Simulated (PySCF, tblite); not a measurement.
# C8H13AlO: geometry, infrared bands and NMR shifts

Wanted: the infrared bands and NMR shifts of C8H13AlO (`C[O+](C)[AlH2-][c]1ccccc1`), by calculation.

The runs use tblite 0.8.0 and PySCF 2.14.0, with density-fitted response routines of our own; the level of theory stands in each step. All values are computed, except where a source is named. Atoms count from 0, in the outputs and in this text.

### Step 1. The starting structure

23 atoms, charge 0, multiplicity 1; geometry from: force field or distance geometry start.

Bonds of the start (Å): C0–O1 1.38, O1–C2 1.38, O1–Al3 1.81, Al3–C4 1.99, C4–C5 1.39, C5–C6 1.40, C6–C7 1.39, C7–C8 1.39, C8–C9 1.41, C9–C4 1.38, C0–H10 1.09, C0–H11 1.13, C0–H12 1.13, C2–H13 1.12, C2–H14 1.12, C2–H15 1.11, Al3–H16 1.61, Al3–H17 1.58, C5–H18 1.09, C6–H19 1.08, C7–H20 1.09, C8–H21 1.08, C9–H22 1.09.

### Step 2. Geometry optimisation with GFN2-xTB

What the job is given:

```
{"job": {"kind": "relax", "xc": "GFN2-xTB", "basis": "xTB"}, "charge": 0, "multiplicity": 1}
C     -2.663600    -0.837600     0.312200
O     -2.012200     0.371800     0.202900
C     -2.981700     1.327900    -0.048600
Al    -0.652700     0.434400    -0.992400
C      1.113100    -0.009300    -0.198600
C      2.076700    -0.422400    -1.105400
C      3.347300    -0.739400    -0.621400
C      3.604100    -0.634300     0.739000
C      2.627000    -0.224200     1.641600
C      1.349500     0.098600     1.151800
H     -2.027800    -1.699300     0.519900
H     -3.276000    -1.001300    -0.626400
H     -3.423600    -0.764800     1.141800
H     -3.487500     1.052700    -1.006700
H     -2.511300     2.320700    -0.264000
H     -3.713400     1.469000     0.774500
H     -0.534900     1.944000    -1.538500
H     -0.835600    -0.502500    -2.257600
H      1.868200    -0.497300    -2.175000
H      4.112000    -1.065400    -1.309400
H      4.594600    -0.885700     1.125100
H      2.839200    -0.144200     2.698500
H      0.583700     0.435500     1.847000
```

Command:

```bash
> OMP_NUM_THREADS=1 python probes_run.py task.json out
```

The driver reads the jobs from task.json and runs them one after another.

Output:

```text
step      E/eV     max force
  0    -784.86096    2.994
  1    -785.17255    2.061
  2    -785.31872    1.235
  3    -785.42707    0.642
  4    -785.50082    0.629
  5    -785.53915    0.523
  6    -785.57373    0.496
  7    -785.60598    0.456
  8    -785.63438    0.398
  9    -785.65324    0.372
 10    -785.67033    0.376
 11    -785.69006    0.319
 12    -785.70719    0.289
 13    -785.71954    0.296
 14    -785.72910    0.254
 15    -785.73637    0.180
 16    -785.74113    0.155
 17    -785.74478    0.152
 18    -785.74801    0.153
 19    -785.75165    0.153
 20    -785.75662    0.162
 21    -785.76317    0.207
 22    -785.77077    0.189
 23    -785.77949    0.196
 24    -785.78906    0.188
 25    -785.79753    0.171
 26    -785.80539    0.215
 27    -785.81296    0.223
 28    -785.81876    0.155
 29    -785.82258    0.121
 30    -785.82545    0.152
 31    -785.82904    0.194
 32    -785.83319    0.148
 33    -785.83609    0.248
 34    -785.83980    0.119
 35    -785.84306    0.112
 36    -785.84673    0.178
 37    -785.85124    0.179
 38    -785.85552    0.176
 39    -785.85848    0.166
 40    -785.86079    0.132
 41    -785.86331    0.110
 42    -785.86620    0.151
 43    -785.86931    0.172
 44    -785.87249    0.158
 45    -785.87539    0.132
 46    -785.87739    0.154
 47    -785.87957    0.102
 48    -785.88100    0.090
 49    -785.88201    0.065
 50    -785.88296    0.077
 51    -785.88381    0.077
 52    -785.88457    0.088
 53    -785.88541    0.095
 54    -785.88646    0.079
 55    -785.88766    0.072
 56    -785.88873    0.069
 57    -785.88955    0.062
 58    -785.89029    0.063
 59    -785.89107    0.064
 60    -785.89180    0.058
 61    -785.89240    0.055
 62    -785.89289    0.053
 63    -785.89334    0.044
 64    -785.89375    0.040
 65    -785.89411    0.043
 66    -785.89448    0.050
 67    -785.89496    0.050
 68    -785.89553    0.056
 69    -785.89627    0.060
 70    -785.89692    0.056
 71    -785.89748    0.057
 72    -785.89801    0.050
 73    -785.89862    0.060
 74    -785.89928    0.056
 75    -785.89990    0.044
 76    -785.90036    0.043
 77    -785.90070    0.040
 78    -785.90102    0.045
 79    -785.90138    0.046
 80    -785.90179    0.061
 81    -785.90216    0.055
 82    -785.90245    0.036
 83    -785.90272    0.037
 84    -785.90304    0.036
 85    -785.90347    0.048
 86    -785.90395    0.051
 87    -785.90446    0.043
 88    -785.90511    0.055
 89    -785.90592    0.063
 90    -785.90680    0.063
 91    -785.90762    0.075
 92    -785.90840    0.078
 93    -785.90936    0.078
 94    -785.91048    0.080
 95    -785.91147    0.083
 96    -785.91218    0.072
 97    -785.91276    0.057
 98    -785.91337    0.053
 99    -785.91407    0.075
100    -785.91488    0.071
101    -785.91583    0.076
102    -785.91646    0.074
103    -785.91687    0.044
104    -785.91705    0.024
105    -785.91716    0.024
106    -785.91729    0.028
107    -785.91746    0.025
108    -785.91765    0.028
109    -785.91779    0.027
110    -785.91793    0.028
111    -785.91813    0.025
112    -785.91841    0.030
113    -785.91872    0.032
114    -785.91900    0.032
115    -785.91929    0.037
116    -785.91960    0.038
117    -785.91989    0.038
118    -785.92008    0.022
119    -785.92018    0.017
120    -785.92022    0.014
121    -785.92028    0.017
122    -785.92034    0.017
123    -785.92043    0.025
124    -785.92053    0.025
125    -785.92066    0.027
126    -785.92080    0.023
127    -785.92090    0.024
128    -785.92097    0.026
129    -785.92103    0.018
130    -785.92108    0.018
131    -785.92114    0.022
132    -785.92119    0.022
133    -785.92124    0.019
134    -785.92130    0.015
135    -785.92139    0.021
136    -785.92150    0.027
137    -785.92165    0.029
138    -785.92181    0.029
139    -785.92200    0.031
140    -785.92220    0.030
141    -785.92239    0.027
142    -785.92255    0.027
143    -785.92269    0.023
144    -785.92284    0.023
145    -785.92299    0.021
146    -785.92314    0.028
147    -785.92331    0.027
148    -785.92350    0.036
149    -785.92372    0.037
150    -785.92395    0.033
151    -785.92412    0.027
152    -785.92425    0.026
153    -785.92434    0.024
154    -785.92443    0.024
155    -785.92451    0.015
156    -785.92456    0.014
157    -785.92460    0.013
158    -785.92464    0.020
159    -785.92469    0.019
160    -785.92475    0.019
161    -785.92484    0.023
162    -785.92495    0.024
163    -785.92510    0.032
164    -785.92528    0.035
165    -785.92551    0.034
166    -785.92578    0.036
167    -785.92616    0.049
168    -785.92670    0.077
169    -785.92743    0.094
170    -785.92803    0.072
171    -785.92856    0.087
172    -785.92954    0.060
173    -785.93014    0.056
174    -785.93069    0.055
175    -785.93115    0.036
176    -785.93159    0.030
177    -785.93186    0.033
178    -785.93206    0.037
179    -785.93226    0.025
180    -785.93242    0.030
181    -785.93255    0.022
182    -785.93268    0.028
183    -785.93284    0.031
184    -785.93298    0.034
185    -785.93312    0.030
186    -785.93327    0.026
187    -785.93339    0.020
188    -785.93347    0.018
189    -785.93352    0.015
190    -785.93352    0.025
191    -785.93358    0.013
192    -785.93360    0.009
```

Along the way: (not every step is listed)

| step | energy from step 0 (eV) | largest force (eV/Å) |
| --- | --- | --- |
| 0 | 0.0000 | 2.9942 |
| 1 | -0.3116 | 2.0612 |
| 2 | -0.4578 | 1.2347 |
| 3 | -0.5661 | 0.6417 |
| 4 | -0.6399 | 0.6294 |
| 5 | -0.6782 | 0.5231 |
| 6 | -0.7128 | 0.4962 |
| 7 | -0.7450 | 0.4559 |
| 8 | -0.7734 | 0.3975 |
| 25 | -0.9366 | 0.1707 |
| 42 | -1.0052 | 0.1514 |
| 59 | -1.0301 | 0.0639 |
| 76 | -1.0394 | 0.0428 |
| 93 | -1.0484 | 0.0784 |
| 110 | -1.0570 | 0.0277 |
| 127 | -1.0599 | 0.0239 |
| 144 | -1.0619 | 0.0228 |
| 161 | -1.0639 | 0.0230 |
| 178 | -1.0711 | 0.0372 |
| 187 | -1.0724 | 0.0198 |
| 188 | -1.0725 | 0.0177 |
| 189 | -1.0726 | 0.0148 |
| 190 | -1.0726 | 0.0248 |
| 191 | -1.0726 | 0.0127 |
| 192 | -1.0726 | 0.0092 |

Distances of close pairs at the start and the end, largest changes first:

| bond | before (Å) | after (Å) | change (Å) |
| --- | --- | --- | --- |
| O1–Al3 | 1.811 | 1.907 | +0.096 |
| Al3–H16 | 1.610 | 1.569 | -0.040 |
| C0–H11 | 1.133 | 1.094 | -0.039 |
| C0–H12 | 1.127 | 1.094 | -0.034 |
| C0–O1 | 1.378 | 1.409 | +0.031 |
| C2–H14 | 1.120 | 1.089 | -0.031 |
| Al3–C4 | 1.986 | 2.012 | +0.026 |
| O1–C2 | 1.385 | 1.410 | +0.025 |

The final coordinates are the input of the step that follows.

### Step 3. Harmonic vibrations with GFN2-xTB

What the job is given:

```
{"job": {"kind": "ir", "xc": "GFN2-xTB", "basis": "xTB"}, "charge": 0, "multiplicity": 1}
C     -2.194602    -0.980331    -0.123150
O     -2.043629     0.395493    -0.387630
C     -3.025795     1.207659     0.214898
Al    -0.516549     0.864683    -1.429465
C      1.015148     0.237498    -0.285414
C      1.875137    -0.662923    -0.926725
C      3.001248    -1.179446    -0.312681
C      3.305556    -0.801277     0.984723
C      2.480699     0.089238     1.652289
C      1.357721     0.597369     1.023180
H     -1.389513    -1.484630    -0.659088
H     -3.160607    -1.341396    -0.487006
H     -2.103779    -1.183133     0.947757
H     -4.021553     0.954615    -0.160495
H     -2.780336     2.233412    -0.055281
H     -3.006753     1.095720     1.302627
H     -0.911073     2.380691    -1.525592
H     -0.792140    -0.059069    -2.672305
H      1.632381    -0.953286    -1.946883
H      3.645694    -1.872006    -0.838355
H      4.185172    -1.197749     1.472564
H      2.717799     0.386016     2.665974
H      0.725021     1.299836     1.556138
```

Output:

```text
mode    cm-1     km/mol
  1      22.0      2.08
  2      33.9      2.08
  3      42.2      1.62
  4      86.9      0.74
  5     135.2      0.91
  6     178.5      1.29
  7     189.8      0.25
  8     226.6      0.11
  9     274.1      3.10
 10     293.8      6.35
 11     339.7      4.58
 12     348.7      0.57
 13     385.9      8.12
 14     442.7      9.37
 15     472.3     90.45
 16     514.2      5.21
 17     586.7      0.19
 18     636.0     25.71
 19     663.5     13.37
 20     706.5    441.86
 21     722.1    189.66
 22     775.9    439.49
 23     882.7      0.26
 24     894.1      0.30
 25     925.6      0.21
 26     933.0      0.57
 27     935.7     50.36
 28     970.3      7.72
 29    1058.5      6.88
 30    1078.2      4.76
 31    1100.9     18.75
 32    1109.6      2.78
 33    1116.9      0.18
 34    1135.4     54.71
 35    1151.8      2.64
 36    1182.3      0.05
 37    1197.5      0.04
 38    1214.9      3.67
 39    1276.5      1.50
 40    1299.0      0.53
 41    1388.4     12.28
 42    1398.0      3.88
 43    1407.4      2.60
 44    1445.3      4.24
 45    1454.9     25.23
 46    1455.2      4.07
 47    1466.8      8.79
 48    1476.5      4.67
 49    1563.8      2.94
 50    1587.0      1.54
 51    1648.8    357.13
 52    1670.0    365.14
 53    2955.5     46.29
 54    2957.3      1.46
 55    2964.3     12.26
 56    2965.4     33.53
 57    2972.4     52.97
 58    2997.5      9.39
 59    3008.2     53.96
 60    3024.7      0.58
 61    3046.8     12.55
 62    3050.3    114.06
 63    3071.6    100.99
```

The strongest bands and the atoms that carry them (share of the mass-weighted mode):

| cm⁻¹ | km/mol | atoms |
| --- | --- | --- |
| 472 | 90.5 | H16 37 %, H17 29 %, Al3 14 % |
| 706 | 441.9 | H16 30 %, H17 20 % |
| 722 | 189.7 | H16 18 %, H20 13 %, H21 11 %, H19 11 % |
| 776 | 439.5 | H17 50 %, H16 39 % |
| 1649 | 357.1 | H17 93 % |
| 1670 | 365.1 | H16 94 % |
| 3050 | 114.1 | H19 63 %, H21 28 % |
| 3072 | 101.0 | H20 75 % |

### Step 4. Shielding tensors: PBE0/pcSseg-1

The job, as its differences from that of step 3:

```diff
@@ -1,2 +1,2 @@
-{"job": {"kind": "ir", "xc": "GFN2-xTB", "basis": "xTB"}, "charge": 0, "multiplicity": 1}
+{"job": {"kind": "nmr", "xc": "PBE0", "basis": "pcSseg-1"}, "charge": 0, "multiplicity": 1}
 C     -2.194602    -0.980331    -0.123150
```

With the program's defaults for keys left out, this is: GIAO PBE0/pcSseg-1 NMR shielding, non-relativistic, gas phase.

Output:

```text
coarse grid: 19464 points
cycle   1  E = -629.5408149634  dE =  1.344e+00  |g| = 5.297e-01  |ddm| = 4.400e+00
cycle   2  E = -629.5181582065  dE =  2.266e-02  |g| = 6.433e-01  |ddm| = 1.225e+00
cycle   3  E = -629.6079591676  dE = -8.980e-02  |g| = 1.013e-01  |ddm| = 6.438e-01
cycle   4  E = -629.6096896193  dE = -1.730e-03  |g| = 4.845e-02  |ddm| = 1.227e-01
cycle   5  E = -629.6102904209  dE = -6.008e-04  |g| = 1.281e-02  |ddm| = 6.013e-02
cycle   6  E = -629.6103277888  dE = -3.737e-05  |g| = 5.368e-03  |ddm| = 1.627e-02
cycle   7  E = -629.6103344351  dE = -6.646e-06  |g| = 4.589e-04  |ddm| = 4.969e-03
final grid: 182600 points
cycle   8  E = -629.6792535988  dE = -3.935e-05  |g| = 1.252e-02  |ddm| = 4.572e-02
cycle   9  E = -629.6792339712  dE =  1.963e-05  |g| = 1.646e-02  |ddm| = 2.046e-02
cycle  10  E = -629.6792857714  dE = -5.180e-05  |g| = 1.615e-03  |ddm| = 1.111e-02
cycle  11  E = -629.6792863235  dE = -5.521e-07  |g| = 2.069e-04  |ddm| = 1.436e-03
cycle  12  E = -629.6792863319  dE = -8.328e-09  |g| = 5.688e-05  |ddm| = 2.540e-04
cycle  13  E = -629.6792863323  dE = -4.184e-10  |g| = 3.912e-05  |ddm| = 1.056e-04
cycle  14  E = -629.6792863327  dE = -4.318e-10  |g| = 6.841e-06  |ddm| = 4.344e-05
converged SCF energy = -629.6792863327

GIAO shielding tensors (ppm)
atom      isotropic    diamagn.    paramagn.     s11        s22        s33       span
  0 C      123.354     248.490    -125.135     95.129     96.341    178.593     83.464
  1 O      335.841     404.675     -68.834    307.402    333.201    366.920     59.519
  2 C      122.780     242.502    -119.721     90.915     93.068    184.358     93.443
  3 Al     398.422     799.302    -400.880    379.596    385.719    429.950     50.354
  4 C       32.236     255.736    -223.500    -57.297    -46.418    200.422    257.719
  5 C       40.532     254.464    -213.932    -82.731     34.586    169.742    252.472
  6 C       54.871     253.523    -198.653    -58.721     46.531    176.802    235.523
  7 C       53.226     254.897    -201.672    -58.190     39.800    178.066    236.256
  8 C       54.967     254.138    -199.171    -58.876     47.264    176.514    235.390
  9 C       45.386     253.269    -207.883    -72.076     36.335    171.900    243.976
 10 H       27.256      32.273      -5.016     22.272     28.058     31.439      9.167
 11 H       28.292      29.683      -1.390     24.847     25.487     34.543      9.696
 12 H       28.502      32.311      -3.810     24.812     27.097     33.596      8.784
 13 H       28.070      26.883       1.186     24.078     25.558     34.573     10.495
 14 H       26.873      29.234      -2.361     22.843     25.428     32.349      9.506
 15 H       28.087      29.506      -1.419     23.857     26.112     34.292     10.435
 16 H       27.226      32.341      -5.115     24.188     26.254     31.234      7.046
 17 H       27.095      32.146      -5.051     23.936     25.911     31.439      7.503
 18 H       23.479      33.299      -9.820     19.596     22.194     28.648      9.053
 19 H       24.116      29.707      -5.591     20.791     24.404     27.153      6.362
 20 H       24.170      28.847      -4.678     20.904     24.687     26.917      6.013
 21 H       24.138      30.861      -6.723     20.818     24.329     27.268      6.450
 22 H       23.807      34.981     -11.175     19.956     22.644     28.821      8.865
```

It took 85 s on 1 thread of Arm Neoverse N1, shared host; peak memory 1.1 GiB.

Shifts follow as δ = σ(reference) − σ, with reference shieldings (ppm) from runs at the same level and on the same kind of geometry: 1H TMS 31.72, 13C TMS 186.9, 17O H2O 336.1, 27Al AlH4- 490.0. The references are single molecules in the gas phase, so shifts against H2O, NH3, PH3, H3PO4 or CFCl3 are not on the usual liquid scales and can be off by tens of ppm. Shifts against hydride references such as AlH4− lie on their own scale. Atoms listed in one row are averaged.

| atoms | environment | σ (ppm) | δ (ppm) |
| --- | --- | --- | --- |
| C4 | substituted aromatic carbon | 32.2 | 154.7 |
| C5, C9 | aromatic CH | 43.0 | 144.0 |
| C7 | aromatic CH | 53.2 | 133.7 |
| C6, C8 | aromatic CH | 54.9 | 132.0 |
| C0, C2 | methyl carbon bonded to O | 123.1 | 63.9 |
| H18, H22 | hydrogen on an aromatic CH | 23.64 | 8.07 |
| H19, H21 | hydrogen on an aromatic CH | 24.13 | 7.59 |
| H20 | hydrogen on an aromatic CH | 24.17 | 7.55 |
| H16, H17 | hydrogen on an aluminium bonded to C, O | 27.16 | 4.56 |
| H10, H11, H12, H13, H14, H15 | hydrogen on a methyl carbon bonded to O | 27.85 | 3.87 |
| O1 | donor oxygen of a Lewis adduct | 335.8 | 0.2 |
| Al3 | aluminium bonded to C, O, 2 H | 398.4 | 91.5 |

Charges from the same density, by scheme (e):

| atoms | Mulliken | IAO | Hirshfeld | ESP fit |
| --- | --- | --- | --- | --- |
| C0, C2 | -0.02 | -0.20 | -0.01 | -0.28 |
| O1 | -0.63 | -0.31 | -0.04 | -0.03 |
| Al3 | 0.89 | 0.63 | 0.34 | 0.67 |
| C4 | -0.38 | -0.33 | -0.16 | -0.19 |
| C5, C9 | -0.12 | -0.14 | -0.06 | -0.12 |
| C6, C8 | -0.06 | -0.16 | -0.06 | -0.16 |
| C7 | -0.10 | -0.15 | -0.05 | -0.12 |

Mayer bond orders: C0–O1 0.83, O1–C2 0.84, O1–Al3 0.29, Al3–C4 0.75, C4–C5 1.39, C5–C6 1.43, C6–C7 1.43, C7–C8 1.42, C8–C9 1.44, C9–C4 1.41.

Ring of atoms C4, C5, C6, C7, C8, C9: NICS(0) -7.6, NICS(1) -11.2, NICS(1)zz -29.1 ppm (means of both faces).

### Step 5. What came out

| quantity | value |
| --- | --- |
| strongest single infrared mode (GFN2-xTB) | 706 cm⁻¹, 442 km/mol |
| zero-point energy (GFN2-xTB) | 112.2 kcal/mol |
| 13C shifts against TMS (PBE0/pcSseg-1, means over atoms taken as alike) | 154.7, 144.0, 133.7, 132.0, 63.9 ppm |
| 1H shifts against TMS (PBE0/pcSseg-1, means over atoms taken as alike) | 8.07, 7.59, 7.55, 4.56, 3.87 ppm |
| 17O shifts against H2O (PBE0/pcSseg-1) | 0.2 ppm |
| 27Al shifts against AlH4- (PBE0/pcSseg-1) | 91.5 ppm |

What this shows: Relaxing lowered the energy by 1.073 eV in 192 steps; the close pair that moved most is O1–Al3, from 1.811 to 1.907 Å. No mode is imaginary among the 63: a minimum at this level. The strongest single mode, at 706 cm⁻¹, is spread over many atoms; the largest shares are those of H16, H17. GFN2-xTB is a fitted tight-binding method: band positions and strengths are rough. Its intensities can rank the bands wrongly. NICS(1)zz of -29 ppm above the planar ring from C4 marks a diatropic (aromatic) ring current.
